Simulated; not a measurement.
# Pt: a trial structure relaxed, part 2 of 2

Aim: relax a trial structure of Pt and see where it ends.

DFT PBE, scalar-relativistic, plane waves, PAW. The steps go on from the part before.

**4. Full relaxation**

The end of the coarse run is made exact in the group found at a tolerance of 0.06 Å and reduced to its primitive cell.

The input, input.yaml:

```yaml
crystal:
  lattice:
    - [2.6279492069, 0.0, 0.0]
    - [0.0, 2.6279492069, 0.0]
    - [0.0, 0.0, 2.6279492069]
  atoms:
    - { symbol: Pt, position: [0.5, 0.5, 0.5] }
basis:
  ecutwfc: 420
kpoints:
  mp_grid: { grid: [20, 20, 20] }
hamiltonian:
  xc: pbe
scf:
  occupations: { method: gaussian, width: 0.1 }
output:
  forces: true
  stress: true
  eigenvalues: true
  write_density: true
  write_potential: true
  elf: true
  volumetric_format: npy
relax:
  adjacent_minimum: "off"
  f_tol: 0.01
  max_steps: 80
  cell: { stress_tol: 0.05 }
```

Command:

```bash
$ dft run input.yaml --threads 1 --pin off --max-ram 2560MiB --backend cpu --events-out ev --progress --plain --runs-dir out
```

What it wrote:

```text
Warning: RAYON_NUM_THREADS=1 ignored (pool sized by the plan → 1); use --threads N
Engine: dft, x86_64-unknown-linux-gnu
Pseudopotentials: kind: paw
Pseudopotential: Pt, paw, valence charge 18, recommended cutoff 420 eV (normal), Pt.paw
Functional definition: PBE
  parameter kappa = 0.804
  parameter beta = 0.06672455060314922
  exchange = pbe_x(kappa = kappa, mu = beta*pi^2/3)
  correlation = pbe_c(beta = beta)
Crystal: 1 atoms, lattice volume = 18.149 Å³
Basis set: ecut = 420 eV, 365 PW (Γ), exchange–correlation on 36×36×36 points (8 copies of the dense FFT grid, shifted against one another)
Bands: 13, of which v1, the nominal top of the filled ones, is band 9 counted from 1 (8 counted from 0)
Symmetry: 48 space group operations
Space group: Pm-3m (ITA 221), of the structure as read, at distance tolerance 2.6e-5 Å
k-points: 286 of 8000
Non-local potential: Pt, projectors of the file, l = 0: 3, l = 1: 2, l = 2: 2, l = 3: 1
PAW form: soft (Blöchl's): semilocal exchange-correlation on the pseudo side does not see the compensation charge
PAW one-centre angular grid: Pt, 590 points (default); XC on 64 Gauss nodes
Initial density: superposition of atomic densities (neutral atoms: chi_scale 0, normalization atom), corrected by the library's trained network
Initial wavefunctions: pseudopotential atomic-orbital guess
Functional: x = pbe(κ = 0.804, μ = 0.2195149727645171), c = pbe(β = 0.06672455060314922)
SCF iter   1: F=—  HF=-12522.561024 eV  |F-HF|=—  |Δ(HF+E_count)|=         —  Δρ=2.97e-3  dr2=1.41e-3  ethr=1.77e-3  ⟨swp⟩=4.8  Hψ=19585  notcnv=0
preconditioner: auto → none  [metal: Δε(μ)=0.005 eV  Ē_g=12.909 eV  σ=0.100 eV  W_gap=0.03  n_scr=6 (ndim 8)  ℏωp=27.6 eV  f_vac=0.000  D(μ)=1.51/eV (n_scr^D=18)  sad-step TF]
SCF iter   2: F=—  HF=-12522.561467 eV  |F-HF|=—  |Δ(HF+E_count)|=   4.43e-4  Δρ=1.60e-3  dr2=4.21e-4  ethr=7.82e-6  ⟨swp⟩=2.0  Hψ=7161  notcnv=0
SCF iter   3: F=—  HF=-12522.561544 eV  |F-HF|=—  |Δ(HF+E_count)|=   7.78e-5  Δρ=2.40e-4  dr2=1.27e-5  ethr=2.34e-6  ⟨swp⟩=2.3  Hψ=4673  notcnv=0
SCF iter   4: F=—  HF=-12522.561516 eV  |F-HF|=—  |Δ(HF+E_count)|=   2.81e-5  Δρ=6.64e-5  dr2=6.45e-7  ethr=7.03e-8  ⟨swp⟩=2.0  Hψ=5017  notcnv=0
iter 5 did not close the SCF: its close was put off for the readings that it lacked (scf_convergence_deferred on its scf_iter line)
SCF iter   5: F=-12522.561516 eV  HF=-12522.561516 eV  |F-HF|=1.34e-9  |Δ(HF+E_count)|=   9.18e-8  Δρ=5.43e-6  dr2=1.82e-9  ethr=3.58e-9  ⟨swp⟩=2.4  Hψ=5782  notcnv=0
SCF iter   6: F=-12522.561516 eV  HF=-12522.561516 eV  |F-HF|=5.64e-11  |Δ(HF+E_count)|=   1.40e-9  Δρ=9.89e-7  dr2=8.67e-11  ethr=1.01e-11  ⟨swp⟩=5.2  Hψ=18083  notcnv=0
SCF 1 converged in 6 iterations: F = -12522.561516 eV  dr2 = 8.67e-11
relax step   1: F+E_penalty+E_count = -12522.56151624 eV  Δ(F+E_penalty+E_count) = +0.000e0 eV  max|allowed force component| = 0.000e0 eV/Å  Δτ_max = 0.0000 Å  P = -0.795 GPa  Ω = 18.149 Å³  (6 SCF iters, dr2 threshold 1.00e-7 eV, accepted)
Crystal: 1 atoms, lattice volume = 17.980 Å³
Initial density: handed on by an earlier stage of this run
Initial wavefunctions: those handed on with the density
iter 1 solved again at ethr=2.04e-7 eV; its pass at ethr=3.10e-3 eV (dr2=3.67e-5 eV) is discarded
SCF iter   1: F=—  HF=-12522.561547 eV  |F-HF|=—  |Δ(HF+E_count)|=         —  Δρ=5.92e-4  dr2=4.43e-5  ethr=2.04e-7  ⟨swp⟩=2.0  Hψ=24619  notcnv=0
preconditioner: auto → none  [metal: Δε(μ)=0.005 eV  Ē_g=13.008 eV  σ=0.100 eV  W_gap=0.03  n_scr=6 (ndim 8)  ℏωp=27.7 eV  f_vac=0.000  D(μ)=1.49/eV (n_scr^D=18)]
SCF iter   2: F=—  HF=-12522.561510 eV  |F-HF|=—  |Δ(HF+E_count)|=   3.70e-5  Δρ=2.94e-4  dr2=5.65e-6  ethr=2.04e-7  ⟨swp⟩=2.0  Hψ=5073  notcnv=0
SCF iter   3: F=—  HF=-12522.561510 eV  |F-HF|=—  |Δ(HF+E_count)|=   2.65e-7  Δρ=1.22e-4  dr2=9.02e-7  ethr=3.14e-8  ⟨swp⟩=2.8  Hψ=6432  notcnv=0
SCF iter   4: F=-12522.561510 eV  HF=-12522.561510 eV  |F-HF|=2.95e-8  |Δ(HF+E_count)|=   2.33e-7  Δρ=4.05e-5  dr2=9.12e-8  ethr=5.56e-10  ⟨swp⟩=6.0  Hψ=20211  notcnv=0
SCF 2 converged in 4 iterations: F = -12522.561510 eV  dr2 = 9.12e-8
relax step   2: F+E_penalty+E_count = -12522.56151036 eV  Δ(F+E_penalty+E_count) = +5.881e-6 eV  max|allowed force component| = 0.000e0 eV/Å  Δτ_max = 0.0000 Å  P = +0.961 GPa  Ω = 17.980 Å³  energy of the carried Pulay correction = +7.178e-5 eV  (4 SCF iters, dr2 threshold 1.00e-7 eV, rejected (line search))
Crystal: 1 atoms, lattice volume = 18.072 Å³
iter 1 solved again at ethr=4.36e-8 eV; its pass at ethr=3.10e-3 eV (dr2=7.85e-6 eV) is discarded
SCF iter   1: F=—  HF=-12522.561774 eV  |F-HF|=—  |Δ(HF+E_count)|=         —  Δρ=2.88e-4  dr2=1.15e-5  ethr=4.36e-8  ⟨swp⟩=2.0  Hψ=23745  notcnv=0
preconditioner: auto → none  [metal: Δε(μ)=0.003 eV  Ē_g=12.962 eV  σ=0.100 eV  W_gap=0.01  n_scr=6 (ndim 8)  ℏωp=27.6 eV  f_vac=0.000  D(μ)=1.51/eV (n_scr^D=18)]
SCF iter   2: F=—  HF=-12522.561746 eV  |F-HF|=—  |Δ(HF+E_count)|=   2.82e-5  Δρ=1.42e-4  dr2=1.40e-6  ethr=4.36e-8  ⟨swp⟩=2.0  Hψ=5119  notcnv=0
SCF iter   3: F=—  HF=-12522.561743 eV  |F-HF|=—  |Δ(HF+E_count)|=   2.26e-6  Δρ=5.98e-5  dr2=2.16e-7  ethr=7.79e-9  ⟨swp⟩=2.9  Hψ=6526  notcnv=0
SCF iter   4: F=—  HF=-12522.561743 eV  |F-HF|=—  |Δ(HF+E_count)|=   4.64e-8  Δρ=2.34e-5  dr2=3.15e-8  ethr=1.20e-9  ⟨swp⟩=1.0  Hψ=3719  notcnv=0
SCF iter   5: F=—  HF=-12522.561743 eV  |F-HF|=—  |Δ(HF+E_count)|=   8.36e-9  Δρ=4.23e-6  dr2=1.06e-9  ethr=1.75e-10  ⟨swp⟩=1.2  Hψ=4052  notcnv=0
SCF iter   6: F=-12522.561743 eV  HF=-12522.561743 eV  |F-HF|=3.64e-12  |Δ(HF+E_count)|=  3.82e-10  Δρ=3.85e-7  dr2=8.39e-12  ethr=1.00e-12  ⟨swp⟩=4.2  Hψ=17242  notcnv=0
SCF 3 converged in 6 iterations: F = -12522.561743 eV  dr2 = 8.39e-12
relax step   3: F+E_penalty+E_count = -12522.56174344 eV  Δ(F+E_penalty+E_count) = -2.272e-4 eV  max|allowed force component| = 0.000e0 eV/Å  Δτ_max = 0.0000 Å  P = -0.009 GPa  Ω = 18.072 Å³  energy of the carried Pulay correction = +3.260e-5 eV  (6 SCF iters, accepted)
Initial wavefunctions: pseudopotential atomic-orbital guess (no wavefunctions were taken with the density)
iter 1 solved again at ethr=2.98e-9 eV; its pass at ethr=3.10e-3 eV (dr2=5.36e-7 eV) is discarded
SCF iter   1: F=—  HF=-12522.561739 eV  |F-HF|=—  |Δ(HF+E_count)|=         —  Δρ=1.30e-5  dr2=5.51e-9  ethr=2.98e-9  ⟨swp⟩=3.6  Hψ=31774  notcnv=0
preconditioner: auto → none  [metal: Δε(μ)=0.004 eV  Ē_g=12.961 eV  σ=0.100 eV  W_gap=0.02  n_scr=6 (ndim 8)  ℏωp=27.6 eV  f_vac=0.000  D(μ)=1.51/eV (n_scr^D=18)]
SCF iter   2: F=—  HF=-12522.561709 eV  |F-HF|=—  |Δ(HF+E_count)|=   2.96e-5  Δρ=6.43e-6  dr2=1.28e-9  ethr=3.06e-11  ⟨swp⟩=2.1  Hψ=6089  notcnv=0
SCF iter   3: F=—  HF=-12522.561709 eV  |F-HF|=—  |Δ(HF+E_count)|=  5.64e-10  Δρ=1.75e-6  dr2=3.50e-10  ethr=7.10e-12  ⟨swp⟩=2.1  Hψ=5036  notcnv=0
SCF iter   4: F=-12522.561709 eV  HF=-12522.561709 eV  |F-HF|=1.82e-12  |Δ(HF+E_count)|=  3.09e-11  Δρ=3.00e-7  dr2=5.04e-12  ethr=1.00e-12  ⟨swp⟩=3.8  Hψ=16650  notcnv=0
SCF 4 converged in 4 iterations: F = -12522.561709 eV  dr2 = 5.04e-12
relax step   4: F+E_penalty+E_count = -12522.56170917 eV  Δ(F+E_penalty+E_count) = +3.426e-5 eV  max|allowed force component| = 0.000e0 eV/Å  Δτ_max = 0.0000 Å  P = -0.007 GPa  Ω = 18.072 Å³  stress off target by 7.10e-3 GPa  SCF on the basis re-selected at this cell (its energy is not comparable with the rows above)  (4 SCF iters)
basis re-selected at this cell: Δ(F+E_penalty+E_count) = +3.426e-5 eV, ΔP = +0.002 GPa vs the last step (what re-selecting the basis moved, of the pressure what is left beyond the Pulay correction that the steps carried, after the strain that the cell walked since its last selection, with what the two solves' SCF thresholds leave and, on support functions, any second-order correction that the steps lacked; it is no measure of the basis error at this ecutwfc). This SCF's stress stands 7.10e-3 GPa from its target on what of the cell is left free (relax.cell.stress_tol is 5.00e-2 GPa) and its largest allowed force component is 0.00e0 eV/Å (relax.f_tol is 1.00e-2 eV/Å): within both
SCF converged after 4 iterations
Free energy (F): -12522.561709 eV
Harris-Foulkes:  -12522.561709 eV  (|F-HF|=1.82e-12)
Internal energy: -12522.554164 eV  (E = F + TS)
E sigma→0 (E₀):  -12522.557937 eV
Entropy (-TS):   -0.007545 eV (-7.545 meV/atom)
Fermi energy:    18.302812 eV
--- Per-component energies (eV) ---
  E_band       = -210.028185
  E_kinetic    = 637.335786
  E_local      = -1788.688775  (includes V_loc(G=0)·N_el)
  E_nonlocal   = 200.261208
  E_hartree    = 666.290056
  E_xc         = -261.192294
  E_vxc        = -301.987063  (∫ρ·V_xc dr)
  E_paw        = -9454.408195  (= ΣΔE_a)
  E_vpaw       = -289.529601  (= ΣTr[D̂ρ^β])
  E_aug_tail   = 0.000199  (compensation charges beyond the density's cutoff)
  E_ewald      = -2522.152148
  E_smearing   = -0.007545  (= −TS)
  E_closure    = -0.000000  (closes the sum)
  Σ components = -12522.561709   (vs F -12522.561709, Δ=0.00e0)
--- Forces (eV/Å), atoms counted from 1 ---
  atom   1  Pt    -0.00000000     0.00000000     0.00000000
  max |Σ_I F_I| component: 4.21e-30 eV/Å
--- Stress (GPa, compression-positive) ---
       -0.007101      -0.000000       0.000000
       -0.000000      -0.007101       0.000000
        0.000000       0.000000      -0.007101
  P = ⅓ Tr σ = -0.0071 GPa (-0.071 kbar)
--- Band table (eV; the first three rows and the last of 286) ---
  k-point 0: bands = ["-79.7472", "-33.7515", "-33.7515", "-33.7515", "9.9366", "12.6881", "12.6881", "18.6025", "18.6025", "18.6025", "33.4831", "33.4831", "33.4831"]
  k-point 1: bands = ["-79.7466", "-33.7627", "-33.7506", "-33.7506", "10.0080", "12.7012", "12.7506", "18.5383", "18.5383", "18.6075", "32.9520", "33.6092", "33.6092"]
  k-point 2: bands = ["-79.7448", "-33.7954", "-33.7479", "-33.7479", "10.2135", "12.7394", "12.9414", "18.3565", "18.3565", "18.6220", "31.7400", "33.9736", "33.9736"]
  k-point 285: bands = ["-79.6746", "-34.1070", "-34.1070", "-34.1070", "13.5251", "13.5251", "13.5251", "20.3590", "20.3590", "28.3095", "28.3099", "28.3099", "28.3099"]
--- Relaxed structure (3 steps of the walk, 2 accepted, 1 SCFs on fresh bases) ---
  F+E_penalty+E_count = -12522.56170917 eV   max|allowed force component| = 0.000e0 eV/Å   (the final SCF, on the basis selected at the relaxed cell)
  cell:  # Å, volume = 18.0718 Å³
    - [2.6242209896467235, 0.0, -2.5679065925163143e-34]
    - [0.0, 2.6242209896467235, 0.0]
    - [-2.5679065925163143e-34, 0.0, 2.6242209896467235]
  atoms:
    - { symbol: Pt, position: [0.5, 0.5, 0.5] }
```

It took 16 s on 1 thread of Intel Xeon at 2.70GHz, shared host; peak memory 0.39 GiB.

The steps of the relaxation:

| step | E - E(step 1) (eV/cell) | largest force component (eV/Å) | pressure (GPa) | volume (Å³) |
| --- | --- | --- | --- | --- |
| 1 | 0.0000 | 0.0000 | -0.80 | 18.15 |
| 2 | 0.0000 | 0.0000 | 0.96 | 17.98 |
| 3 | -0.0002 | 0.0000 | -0.01 | 18.07 |
| 4 | -0.0002 | 0.0000 | -0.01 | 18.07 |

Step 1 is the start. Step 4 repeats the geometry before it on a plane-wave basis chosen anew for that cell, so its energy need not be comparable with the rows above. Step 2 was tried and not accepted.

|  | before | after | change |
| --- | --- | --- | --- |
| a (Å) | 2.628 | 2.624 | -0.1 % |
| b (Å) | 2.628 | 2.624 | -0.1 % |
| c (Å) | 2.628 | 2.624 | -0.1 % |
| volume (Å³/atom) | 18.15 | 18.07 | -0.4 % |
| shortest distance (Å) | 2.628 | 2.624 | -0.1 % |
| space group (0.01 Å) | Pm-3m | Pm-3m | same |

Forces and stress were held to the start's 48 operations: a distortion of lower symmetry was not tested.

Density in a lattice plane of the grid's cell (edges 2.62 and 2.62 Å, at 0.500 of the third edge), which holds Pt.

Values in e/Å³, 12 rows by 12 columns:
```
 0.15  0.18  0.24  0.34  0.48  0.61  0.67  0.61  0.48  0.34  0.24  0.18
 0.20  0.24  0.36  0.60  0.99  1.40  1.60  1.40  0.99  0.60  0.36  0.24
 0.28  0.34  0.60  1.26  2.45  3.62  4.11  3.62  2.45  1.26  0.60  0.34
 0.37  0.48  0.99  2.45  4.87  7.01  7.81  7.01  4.87  2.45  0.99  0.48
 0.44  0.61  1.40  3.62  7.01  9.86 10.89  9.86  7.01  3.62  1.40  0.61
 0.48  0.67  1.60  4.11  7.81 10.89 12.02 10.89  7.81  4.11  1.60  0.67
 0.44  0.61  1.40  3.62  7.01  9.86 10.89  9.86  7.01  3.62  1.40  0.61
 0.37  0.48  0.99  2.45  4.87  7.01  7.81  7.01  4.87  2.45  0.99  0.48
 0.28  0.34  0.60  1.26  2.45  3.62  4.11  3.62  2.45  1.26  0.60  0.34
 0.20  0.24  0.36  0.60  0.99  1.40  1.60  1.40  0.99  0.60  0.36  0.24
 0.15  0.18  0.24  0.34  0.48  0.61  0.67  0.61  0.48  0.34  0.24  0.18
 0.14  0.15  0.20  0.28  0.37  0.44  0.48  0.44  0.37  0.28  0.20  0.15
```
Columns run along the first of these edges and rows up along the second, over one cell in 12 and 12 even steps from the bottom left corner. Atoms in the plane (fractional): Pt at (0.50, 0.50).

ELF in the same plane.

Ten even steps from ' ' (0.14) to '@' (0.68):
```
        ....::::::::::::::::::::::::::....      
      ......::::::::::::::::::::::::::......    
  ......::::::::------------------::::::::......
......::::::--====++++++++++++++====--::::::....
::::::::::--==++****##########****++==--::::::::
::::::::--==++####%%%%%%%%%%%%%%####++==--::::::
::::::::--++**%%%%@@@@@@@@@@@@@@%%%%**++--::::::
--::::----++**%%@@@@@@@@@@@@@@@@@@%%**++----::::
--::::--==++##%%@@@@@@@@@@@@@@@@@@%%##++==--::::
--::::--==++##%%@@@@@@@@@@@@@@@@@@%%##++==--::::
--::::--==++##%%@@@@@@@@@@@@@@@@@@%%##++==--::::
--::::----++**%%@@@@@@@@@@@@@@@@@@%%**++----::::
::::::::--++**%%%%@@@@@@@@@@@@@@%%%%**++--::::::
::::::::--==++####%%%%%%%%%%%%%%####++==--::::::
::::::::::--==++****##########****++==--::::::::
......::::::--====++++++++++++++====--::::::....
  ......::::::::------------------::::::::......
      ......::::::::::::::::::::::::::......    
        ....::::::::::::::::::::::::::....      
        ....::::::::----------::::::::....      
```
Columns run along the first of these edges and rows up along the second, over one cell in 24 and 20 even steps from the bottom left corner. Atoms in the plane (fractional): Pt at (0.50, 0.50).

Both are smooth fields of the valence electrons: close to the nuclei they are not physical.

**5. Changing settings: occupations.method tetrahedron_uncorrected, dr2_threshold 1.0e-08, width left out**

input.yaml, as its differences from that of step 4:

```diff
@@ -14,11 +14,8 @@
 scf:
-  occupations: { method: gaussian, width: 0.1 }
+  occupations: { method: tetrahedron_uncorrected }
+  convergence: { dr2_threshold: 1.0e-08 }
 output:
   forces: true
+  eigenvalues: true
   stress: true
-  eigenvalues: true
-  write_density: true
-  write_potential: true
-  elf: true
-  volumetric_format: npy
 relax:
```

Command:

```bash
$ dft run input.yaml --threads 1 --pin off --max-ram 2560MiB --backend cpu --events-out ev --progress --plain --runs-dir out
```

What it wrote, cut to the lines that bear on the results:

```text
Warning: relax: with tetrahedron occupations the Hellmann–Feynman forces and the energy need not agree along the walk (scf.occupations.method in the input reference, under Limitations); prefer a smearing scheme for the relaxation and re-run the relaxed geometry with tetrahedron [...]
Warning: relax.cell: scf.convergence.dr2_threshold = 1e-8 eV is looser than the 1e-10 eV advised for a relaxation that steers and ends on the stress (1e-10 eV for each atom of the cell: 1). What an SCF threshold leaves in a stress goes as its square root, and in the free energy as the [...]
Warning: RAYON_NUM_THREADS=1 ignored (pool sized by the plan → 1); use --threads N
[...]
Pseudopotentials: kind: paw
[...]
       -0.000000       0.000000      -0.000161
  P = ⅓ Tr σ = -0.0002 GPa (-0.002 kbar)
--- Band table (eV; the first three rows and the last of 286) ---
  k-point 0: bands = ["-79.7928", "-33.8002", "-33.8002", "-33.8002", "9.8936", "12.6484", "12.6484", "18.5415", "18.5415", "18.5415", "33.4015", "33.4015", "33.4015"]
[...]
--- Relaxed structure (3 steps of the walk, 2 accepted, 1 SCFs on fresh bases) ---
  F+E_penalty+E_count = -12522.51850520 eV   max|allowed force component| = 0.000e0 eV/Å   (the final SCF, on the basis selected at the relaxed cell)
  cell:  # Å, volume = 18.1197 Å³
    - [2.626537589653713, -5.135813185032629e-34, 0.0]
    - [-5.135813185032629e-34, 2.626537589653713, -2.5679065925163143e-34]
    - [0.0, -2.5679065925163143e-34, 2.626537589653713]
  atoms:
    - { symbol: Pt, position: [0.49999999999999994, 0.49999999999999994, 0.49999999999999994] }
```

Wall time 11 s (1 thread of Intel Xeon at 2.70GHz, shared host); peak memory 0.38 GiB.

```tsv
run	ending	energy change	pressure (GPa)	gap (eV)	force (eV/Å)	cycles	time
step 4	converged	0	0.0	0.00	0.00	-	16 s
variant	converged	+39.4 meV/atom (σ→0)	0.0	0.00	0.00	17	11 s
```

Changing the smearing and convergence setting moves the energy by +39.4 meV/atom (σ→0 values).

**6. What came out**

The summary covers parts 1 to 2. Changes of volume or cell count from the first structure of part 1.

```
                              quantity                                                                      value
symmetry at the end (tolerance 0.05 Å)                                                space group Pm-3m (No. 221)
                     conventional cell  a = 2.624 Å, b = 2.624 Å, c = 2.624 Å, α = 90.00°, β = 90.00°, γ = 90.00°
                                volume                                                              18.07 Å³/atom
        energy over the standard state                                                              +0.46 eV/atom
                       gap on the mesh                                                               none (metal)
```

What this shows: The symmetry goes from space group Pmmm (No. 47) to space group Pm-3m (No. 221), and the volume per atom shrinks by 23.7 % from the first guess. It lies above the element's standard state, so it is metastable at best. No finished test with a distortion of lower symmetry is shown, so the end may be a saddle point. Spin-orbit coupling is left out for Pt.
